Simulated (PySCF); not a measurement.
# HF/SBKJC (density fitting, core potential) run of CH5In (InH2Me), part 2 of 2

PySCF 2.14.0.

## Step 3: The triplet at the same level

Input file run.py:

```python
from pyscf import gto, scf
from pyscf.geomopt.geometric_solver import kernel as optimise

mol = gto.Mole()
mol.atom = '''
In   0.599751   1.019912  -0.013235
H    2.311818   1.121091   0.117339
H   -0.142636   2.556452  -0.013067
C   -0.452759  -0.871756  -0.024506
H   -0.677591  -1.349940  -1.016258
H   -1.440712  -0.803477   0.437198
H   -0.141218  -1.697410   0.522581
'''
mol.basis = 'sbkjc'
mol.verbose = 3
mol.ecp = {'In': 'sbkjc', 'C': 'sbkjc'}
mol.max_memory = 1860
mol.charge = 0
mol.spin = 2
mol.build()

mf = scf.UHF(mol)
mf = mf.density_fit()
converged, mol_eq = optimise(mf, maxsteps=50, convergence_set='NWCHEM_LOOSE')
print('converged:', converged)
print(mol_eq.tostring())

mf.reset(mol_eq)
mol = mol_eq
mf.kernel()
if not mf.converged:
    mf = mf.newton().run(mf.mo_coeff, mf.mo_occ)
e_tot = mf.e_tot
print('E = %.10f Eh' % e_tot)
dip = mf.dip_moment()
pop, q = mf.mulliken_pop()
```

On the command line:

```sh
$ OMP_NUM_THREADS=1 python run.py
```

Standard output:

```text
convergence_set           NWCHEM_LOOSE
maxiter                   50
----------------------------------------------------------
Custom engine selected.
Bonds will be generated from interatomic distances less than 1.20 times sum of covalent radii
21 internal coordinates being used (instead of 21 Cartesians)
Internal coordinate system (atoms numbered from 1):
Distance 1-2
Distance 1-3
Distance 1-4
Distance 4-5
Distance 4-6
Distance 4-7
Angle 2-1-4
Angle 3-1-4
Angle 1-4-5
Angle 1-4-6
Angle 1-4-7
Angle 5-4-6
Angle 5-4-7
Angle 6-4-7
Out-of-Plane 1-2-3-4
Dihedral 2-1-4-5
Dihedral 2-1-4-6
Dihedral 2-1-4-7
Dihedral 3-1-4-5
Dihedral 3-1-4-6
Dihedral 3-1-4-7
Translation-X 1-7
Translation-Y 1-7
Translation-Z 1-7
Rotation-A 1-7
Rotation-B 1-7
Rotation-C 1-7
> ===== Optimization Info: ====
> Job type: Energy minimization
> Maximum number of optimization cycles: 50
> Initial / maximum trust radius (Angstrom): 0.100 / 0.300
> Convergence Criteria:
> Will converge when all 5 criteria are reached:
>  |Delta-E| < 1.00e-06
>  RMS-Grad  < 3.00e-03
>  Max-Grad  < 4.50e-03
>  RMS-Disp  < 3.60e-03
>  Max-Disp  < 5.40e-03
> === End Optimization Info ===

Geometry optimization cycle 1
Cartesian coordinates (Angstrom)
 Atom        New coordinates             dX        dY        dZ
  In   0.599751   1.019912  -0.013235    0.000000  0.000000  0.000000
   H   2.311818   1.121091   0.117339   -0.000000  0.000000  0.000000
   H  -0.142636   2.556452  -0.013067    0.000000  0.000000  0.000000
   C  -0.452759  -0.871756  -0.024506    0.000000  0.000000  0.000000
   H  -0.677591  -1.349940  -1.016258    0.000000  0.000000  0.000000
   H  -1.440712  -0.803477   0.437198    0.000000  0.000000  0.000000
   H  -0.141218  -1.697410   0.522581    0.000000  0.000000  0.000000

WARN: Mole.unit (angstrom) is changed to Bohr

WARN: Even tempered Gaussians are generated as DF auxbasis for  In C H

WARN: HOMO 0.0799943905160745 >= LUMO 0.0769942968888739

WARN: HOMO -0.668305763395917 >= LUMO -0.680685488466239

WARN: HOMO -0.106970553525549 >= LUMO -0.297382978024912

WARN: HOMO -0.193311743423056 >= LUMO -0.200472104603277

converged SCF energy = -196.387761074626  <S^2> = 2.0260674  2S+1 = 3.0173282
--------------- DFUHF_Scanner gradients ---------------
         x                y                z
0 In     0.0665791969     0.0198287142     0.0160725958
1 H    -0.0459168529    -0.0080410461    -0.0074145310
2 H    -0.0115716321    -0.0144850081    -0.0047235742
3 C     0.0332510920     0.0176662738     0.0303847220
4 H    -0.0108264124    -0.0216245635    -0.0077143902
5 H     0.0066997076    -0.0237593639     0.0010550879
6 H    -0.0382150992     0.0304149936    -0.0276599103
----------------------------------------------
cycle 1: E = -196.387761075  dE = -196.388  norm(grad) = 0.120103
Step    0 : Gradient = 4.539e-02/7.130e-02 (rms/max) Energy = -196.3877610746
Hessian Eigenvalues: 2.30000e-02 2.63139e-02 5.00000e-02 ... 3.11880e-01 3.45082e-01 4.15421e-01

Geometry optimization cycle 2
Cartesian coordinates (Angstrom)
 Atom        New coordinates             dX        dY        dZ
  In   0.506236   0.979603  -0.032101   -0.093515 -0.040309 -0.018866
   H   2.306261   1.235658   0.123613   -0.005557  0.114567  0.006274
   H   0.010144   2.630660  -0.003363    0.152780  0.074208  0.009704
   C  -0.497736  -0.933076  -0.031047   -0.044977 -0.061320 -0.006541
   H  -0.689047  -1.364983  -1.026971   -0.011456 -0.015043 -0.010713
   H  -1.489567  -0.816632   0.431235   -0.048855 -0.013155 -0.005963
   H  -0.089639  -1.756358   0.548686    0.051579 -0.058948  0.026105

WARN: Even tempered Gaussians are generated as DF auxbasis for  In C H

converged SCF energy = -196.414600151311  <S^2> = 2.0361248  2S+1 = 3.0239873
--------------- DFUHF_Scanner gradients ---------------
         x                y                z
0 In     0.0429215493     0.0100812350     0.0188409446
1 H    -0.0277954488    -0.0081411961    -0.0067175039
2 H    -0.0111246784    -0.0056612673    -0.0060281973
3 C     0.0188427740     0.0281336720    -0.0024537122
4 H    -0.0068503841    -0.0120338227    -0.0022908194
5 H    -0.0019615881    -0.0105597004     0.0026980206
6 H    -0.0140322239    -0.0018189205    -0.0040487324
----------------------------------------------
cycle 2: E = -196.414600151  dE = -0.0268391  norm(grad) = 0.0711605
Step    1 : Displace = 9.898e-02/1.701e-01 (rms/max) Trust = 1.000e-01 (=) Grad = 2.690e-02/4.795e-02 (rms/max) E (change) = -196.4146001513 (-2.684e-02) Quality = 1.068
Hessian Eigenvalues: 2.29949e-02 2.55984e-02 5.00000e-02 ... 3.10690e-01 3.47198e-01 4.77699e-01

Geometry optimization cycle 3
Cartesian coordinates (Angstrom)
 Atom        New coordinates             dX        dY        dZ
  In   0.397353   0.940287  -0.059198   -0.108883 -0.039316 -0.027097
   H   2.255189   1.422423   0.138933   -0.051072  0.186766  0.015320
   H   0.264635   2.661812   0.004935    0.254491  0.031152  0.008298
   C  -0.559194  -1.007433  -0.031318   -0.061457 -0.074357 -0.000270
   H  -0.709894  -1.386961  -1.037474   -0.020847 -0.021978 -0.010503
   H  -1.539691  -0.875159   0.439314   -0.050124 -0.058527  0.008078
   H  -0.051746  -1.780098   0.554859    0.037893 -0.023739  0.006173

WARN: Even tempered Gaussians are generated as DF auxbasis for  In C H

converged SCF energy = -196.431648731391  <S^2> = 2.0474925  2S+1 = 3.0314963
[... 27 lines left out ...]
converged SCF energy = -196.442007476045  <S^2> = 2.03002  2S+1 = 3.019947
[... 27 lines left out ...]
converged SCF energy = -196.454725836746  <S^2> = 2.0165736  2S+1 = 3.0110288
[... 27 lines left out ...]
converged SCF energy = -196.456782427565  <S^2> = 2.0310456  2S+1 = 3.0206262
[... 27 lines left out ...]
converged SCF energy = -196.473634127402  <S^2> = 2.016495  2S+1 = 3.0109766
[... 27 lines left out ...]
converged SCF energy = -196.483831213376  <S^2> = 2.011295  2S+1 = 3.0075206
[... 27 lines left out ...]
converged SCF energy = -196.485741448638  <S^2> = 2.0097745  2S+1 = 3.0065093
[... 27 lines left out ...]
converged SCF energy = -196.486333979481  <S^2> = 2.009275  2S+1 = 3.006177
[... 27 lines left out ...]
converged SCF energy = -196.486775447572  <S^2> = 2.0089819  2S+1 = 3.005982
[... 27 lines left out ...]
converged SCF energy = -196.487205587815  <S^2> = 2.0087838  2S+1 = 3.0058502
[... 27 lines left out ...]
converged SCF energy = -196.487454399356  <S^2> = 2.0085671  2S+1 = 3.005706
[... 27 lines left out ...]
converged SCF energy = -196.487572946765  <S^2> = 2.0082927  2S+1 = 3.0055234
[... 27 lines left out ...]
converged SCF energy = -196.487657110786  <S^2> = 2.0080578  2S+1 = 3.0053671
[... 27 lines left out ...]
converged SCF energy = -196.487755791267  <S^2> = 2.0078837  2S+1 = 3.0052512
[... 27 lines left out ...]
converged SCF energy = -196.487880220959  <S^2> = 2.0078351  2S+1 = 3.0052189
[... 27 lines left out ...]
converged SCF energy = -196.487985255245  <S^2> = 2.0079552  2S+1 = 3.0052988
[... 27 lines left out ...]
converged SCF energy = -196.48802532807  <S^2> = 2.0080985  2S+1 = 3.0053941
[... 27 lines left out ...]
converged SCF energy = -196.488036034294  <S^2> = 2.0081526  2S+1 = 3.0054301
[... 27 lines left out ...]
converged SCF energy = -196.488044638953  <S^2> = 2.0081636  2S+1 = 3.0054375
[... 27 lines left out ...]
converged SCF energy = -196.488054350312  <S^2> = 2.0081332  2S+1 = 3.0054173
[... 27 lines left out ...]
converged SCF energy = -196.488062216995  <S^2> = 2.0080746  2S+1 = 3.0053783
[... 27 lines left out ...]
converged SCF energy = -196.488066986094  <S^2> = 2.0080233  2S+1 = 3.0053441
[... 27 lines left out ...]
converged SCF energy = -196.488069216248  <S^2> = 2.008005  2S+1 = 3.0053319
[... 27 lines left out ...]
converged SCF energy = -196.488070345239  <S^2> = 2.0080137  2S+1 = 3.0053377
[... 27 lines left out ...]
converged SCF energy = -196.48807102698  <S^2> = 2.0080318  2S+1 = 3.0053498
[... 27 lines left out ...]
converged SCF energy = -196.488071588788  <S^2> = 2.008045  2S+1 = 3.0053586
[... 27 lines left out ...]
converged SCF energy = -196.488072683919  <S^2> = 2.0080607  2S+1 = 3.005369
[... 27 lines left out ...]
converged SCF energy = -196.488074064914  <S^2> = 2.0080661  2S+1 = 3.0053726
[... 27 lines left out ...]
converged SCF energy = -196.488076156672  <S^2> = 2.0080612  2S+1 = 3.0053693
[... 27 lines left out ...]
converged SCF energy = -196.488079248537  <S^2> = 2.0080498  2S+1 = 3.0053618
[... 27 lines left out ...]
converged SCF energy = -196.488084680605  <S^2> = 2.0080375  2S+1 = 3.0053535
[... 27 lines left out ...]
converged SCF energy = -196.488092652383  <S^2> = 2.0080358  2S+1 = 3.0053524
[... 27 lines left out ...]
converged SCF energy = -196.48810387383  <S^2> = 2.0080478  2S+1 = 3.0053604
[... 27 lines left out ...]
converged SCF energy = -196.488127572233  <S^2> = 2.0080788  2S+1 = 3.0053811
[... 27 lines left out ...]
converged SCF energy = -196.488134124053  <S^2> = 2.0081187  2S+1 = 3.0054076
[... 25 lines left out ...]
WARN: Even tempered Gaussians are generated as DF auxbasis for  In C H

converged SCF energy = -196.488137446272  <S^2> = 2.0081149  2S+1 = 3.0054051
--------------- DFUHF_Scanner gradients ---------------
         x                y                z
0 In     0.0000308988     0.0000018325     0.0000286441
1 H     0.0000144960     0.0000001370    -0.0000004381
2 H    -0.0000091249    -0.0000146021    -0.0000003397
3 C    -0.0000604262     0.0000384281    -0.0001535801
4 H    -0.0000004683    -0.0000200450     0.0000422623
5 H     0.0000177979    -0.0000376663     0.0000455346
6 H     0.0000068267     0.0000319158     0.0000379167
----------------------------------------------
cycle 38: E = -196.488137446  dE = -3.32222e-06  norm(grad) = 0.000198747
Step   37 : Displace = 4.258e-02/8.909e-02 (rms/max) Trust = 3.000e-01 (=) Grad = 7.512e-05/1.695e-04 (rms/max) E (change) = -196.4881374463 (-3.322e-06) Quality = 0.781
Hessian Eigenvalues: 7.98849e-05 4.57114e-04 4.67865e-03 ... 3.14367e-01 3.52083e-01 4.67294e-01

Geometry optimization cycle 39
Cartesian coordinates (Angstrom)
 Atom        New coordinates             dX        dY        dZ
  In  -0.263766   1.216727  -0.778260    0.001406  0.000769 -0.000942
   H   3.111385   0.762929   0.338948   -0.013847 -0.006213  0.002493
   H  -0.172374   2.498661   0.453982    0.002990  0.001673 -0.001913
   C  -0.607505  -0.863736  -0.098894    0.002306  0.000863  0.000203
   H  -0.546018  -1.576597  -0.921457   -0.000367  0.001274 -0.000390
   H  -1.600023  -0.934876   0.356328    0.003338  0.001632  0.002530
   H   0.134955  -1.128236   0.659405    0.004174  0.000002 -0.001982

WARN: Even tempered Gaussians are generated as DF auxbasis for  In C H

converged SCF energy = -196.488137907918  <S^2> = 2.00812  2S+1 = 3.0054085
--------------- DFUHF_Scanner gradients ---------------
         x                y                z
0 In     0.0000209153     0.0000031684     0.0000085142
1 H     0.0000054893    -0.0000008173    -0.0000004705
2 H    -0.0000052133    -0.0000021706     0.0000052838
3 C    -0.0000499709     0.0000027745    -0.0000607489
4 H     0.0000026537    -0.0000116243     0.0000177088
5 H     0.0000118971    -0.0000148091     0.0000159475
6 H     0.0000142289     0.0000234783     0.0000137651
----------------------------------------------
cycle 39: E = -196.488137908  dE = -4.61646e-07  norm(grad) = 9.39155e-05
Step   38 : Displace = 6.507e-03/1.495e-02 (rms/max) Trust = 3.000e-01 (=) Grad = 3.550e-05/7.871e-05 (rms/max) E (change) = -196.4881379079 (-4.616e-07) Quality = 1.402
Hessian Eigenvalues: 8.04764e-05 3.69272e-04 4.54916e-03 ... 3.14257e-01 3.52186e-01 4.66899e-01

Geometry optimization cycle 40
Cartesian coordinates (Angstrom)
 Atom        New coordinates             dX        dY        dZ
  In  -0.263419   1.217204  -0.777650    0.000347  0.000477  0.000610
   H   3.102587   0.761519   0.337166   -0.008798 -0.001410 -0.001782
   H  -0.168095   2.498739   0.454709    0.004279  0.000078  0.000726
   C  -0.606346  -0.863531  -0.098546    0.001159  0.000205  0.000348
   H  -0.543913  -1.575946  -0.921430    0.002105  0.000651  0.000027
   H  -1.599455  -0.934911   0.355371    0.000569 -0.000035 -0.000956
   H   0.135295  -1.128202   0.660431    0.000340  0.000034  0.001026

WARN: Even tempered Gaussians are generated as DF auxbasis for  In C H

converged SCF energy = -196.488138030342  <S^2> = 2.0081207  2S+1 = 3.0054089
--------------- DFUHF_Scanner gradients ---------------
         x                y                z
0 In     0.0000052938     0.0000041811    -0.0000020748
1 H    -0.0000007818    -0.0000004099    -0.0000001005
2 H    -0.0000008877    -0.0000008006     0.0000044186
3 C    -0.0000192053    -0.0000233357    -0.0000152230
4 H     0.0000024484     0.0000036863     0.0000061760
5 H     0.0000041029     0.0000053322     0.0000025265
6 H     0.0000090298     0.0000113466     0.0000042772
----------------------------------------------
cycle 40: E = -196.48813803  dE = -1.22424e-07  norm(grad) = 3.9429e-05
Step   39 : Displace = 3.961e-03/9.121e-03 (rms/max) Trust = 3.000e-01 (=) Grad = 1.490e-05/3.384e-05 (rms/max) E (change) = -196.4881380303 (-1.224e-07) Quality = 1.088
Hessian Eigenvalues: 7.92784e-05 3.95462e-04 4.56753e-03 ... 3.14194e-01 3.52122e-01 4.66478e-01

Geometry optimization cycle 41
Cartesian coordinates (Angstrom)
 Atom        New coordinates             dX        dY        dZ
  In  -0.263516   1.217112  -0.777207   -0.000098 -0.000092  0.000443
   H   3.103027   0.762703   0.336142    0.000440  0.001184 -0.001025
   H  -0.167396   2.498514   0.455223    0.000699 -0.000225  0.000514
   C  -0.606528  -0.863708  -0.098431   -0.000182 -0.000177  0.000116
   H  -0.543345  -1.575990  -0.921387    0.000568 -0.000044  0.000043
   H  -1.600048  -0.935303   0.354572   -0.000593 -0.000391 -0.000800
   H   0.134460  -1.128457   0.661140   -0.000835 -0.000255  0.000709

WARN: Even tempered Gaussians are generated as DF auxbasis for  In C H

converged SCF energy = -196.488138040302  <S^2> = 2.0081195  2S+1 = 3.0054081
--------------- DFUHF_Scanner gradients ---------------
         x                y                z
0 In    -0.0000013096     0.0000025900    -0.0000024896
1 H    -0.0000006169     0.0000000095    -0.0000001039
2 H     0.0000017266     0.0000003521     0.0000030588
3 C    -0.0000046208    -0.0000143067    -0.0000029591
4 H     0.0000002653     0.0000017520     0.0000018474
5 H     0.0000005234     0.0000041939    -0.0000001309
6 H     0.0000040320     0.0000054092     0.0000007773
----------------------------------------------
cycle 41: E = -196.48813804  dE = -9.95962e-09  norm(grad) = 1.82433e-05
Step   40 : Displace = 9.359e-04/1.306e-03 (rms/max) Trust = 3.000e-01 (=) Grad = 6.895e-06/1.532e-05 (rms/max) E (change) = -196.4881380403 (-9.960e-09) Quality = 1.442
Hessian Eigenvalues: 7.92784e-05 3.95462e-04 4.56753e-03 ... 3.14194e-01 3.52122e-01 4.66478e-01
Converged! =D

converged: True
In         -0.26351650        1.21711225       -0.77720693
H           3.10302700        0.76270339        0.33614175
H          -0.16739639        2.49851417        0.45522316
C          -0.60652789       -0.86370817       -0.09843065
H          -0.54334509       -1.57598984       -0.92138676
H          -1.60004799       -0.93530281        0.35457179
H           0.13445986       -1.12845698        0.66113964

WARN: Even tempered Gaussians are generated as DF auxbasis for  In C H

WARN: HOMO 0.0837758842304726 >= LUMO 0.0822913500415408

WARN: HOMO -0.801005127954665 >= LUMO -0.811615960646881

WARN: HOMO -0.18514359868962 >= LUMO -0.188439399515743

converged SCF energy = -196.48813804061  <S^2> = 2.0081168  2S+1 = 3.0054063
E = -196.4881380406 Eh
Dipole moment(X, Y, Z, Debye):  0.11708, -0.19717, -0.58842
 ** Mulliken pop       alpha | beta **
pop of  0 In 4s        0.41629 | 0.41283
pop of  0 In 5s        0.50024 | 0.27546
pop of  0 In 6s        0.30889 | 0.25324
[... 46 lines of this table left out ...]
In total            16.00000 | 14.00000
 ** Mulliken atomic charges   ( Nelec_alpha | Nelec_beta ) **
charge of  0In =      0.43602  (    10.65400      9.90999 )
charge of  1H =      0.00871  (     0.99101      0.00028 )
charge of  2H =     -0.16234  (     0.65012      0.51222 )
charge of  3C =     -0.65869  (     2.40754      2.25115 )
charge of  4H =      0.13140  (     0.42668      0.44192 )
charge of  5H =      0.12134  (     0.43538      0.44328 )
charge of  6H =      0.12357  (     0.43527      0.44116 )
```

Wall time 33 s (1 thread of Arm Neoverse V2, shared host); peak memory 0.16 GiB.

The path in brief:

```tsv
step	energy from the first frame kept (eV)	largest force (eV/Å)
0	0.0000	3.6666
2	-1.1942	1.6817
4	-1.8222	1.7464
6	-2.3367	1.1923
8	-2.6662	0.2270
10	-2.6943	0.1473
12	-2.7128	0.1292
14	-2.7183	0.0738
16	-2.7244	0.1355
18	-2.7283	0.0130
20	-2.7289	0.0320
22	-2.7293	0.0147
24	-2.7295	0.0116
26	-2.7296	0.0039
28	-2.7296	0.0105
30	-2.7297	0.0060
32	-2.7299	0.0196
34	-2.7305	0.0387
36	-2.7313	0.0060
38	-2.7314	0.0040
40	-2.7314	0.0008
```

After the run. Bond lengths: In1–C4 2.215 Å, In1–H3 1.780 Å, C4–H5 1.090 Å, C4–H6 1.094 Å, C4–H7 1.094 Å. Angles: In1–C4–H5 111.9°, In1–C4–H6 109.2°, In1–C4–H7 109.6°, H3–In1–C4 118.2°, H5–C4–H6 108.8°, H5–C4–H7 109.1°, H6–C4–H7 108.2°.

## Step 4: Results

This closing draws on all 2 parts.

At HF/SBKJC (density fitting, core potential):

| quantity | value |
| --- | --- |
| singlet: total energy at the end | -196.57588 Eh |
| singlet: dipole moment | 0.38 D |
| singlet: HOMO energy | -10.05 eV |
| singlet: LUMO energy | 1.54 eV |
| singlet: HOMO–LUMO gap | 11.59 eV |
| triplet: total energy at the end | -196.48814 Eh |
| triplet: dipole moment | 0.63 D |
| triplet: HOMO energy (highest over α and β) | -7.31 eV |
| triplet: LUMO energy (lowest over α and β) | 1.31 eV |
| triplet: ⟨S²⟩ | 2.008 |
| adiabatic energy of the triplet above the singlet (no zero-point term) | 2.388 eV |

The adiabatic energy of the triplet above the singlet (no zero-point term) is 2.39 eV (230 kJ/mol). The second species lost a bond as it relaxed, so this leads to another structure. The optimisation (singlet) took 6 steps and changed the energy by -0.373 eV. Mulliken charges (singlet) run from -0.67 on C4 to +0.60 on In1. The optimisation (triplet) took 40 steps and changed the energy by -2.731 eV. Bonds broke or formed on the way. Mulliken charges (triplet) run from -0.66 on C4 to +0.44 on In1.
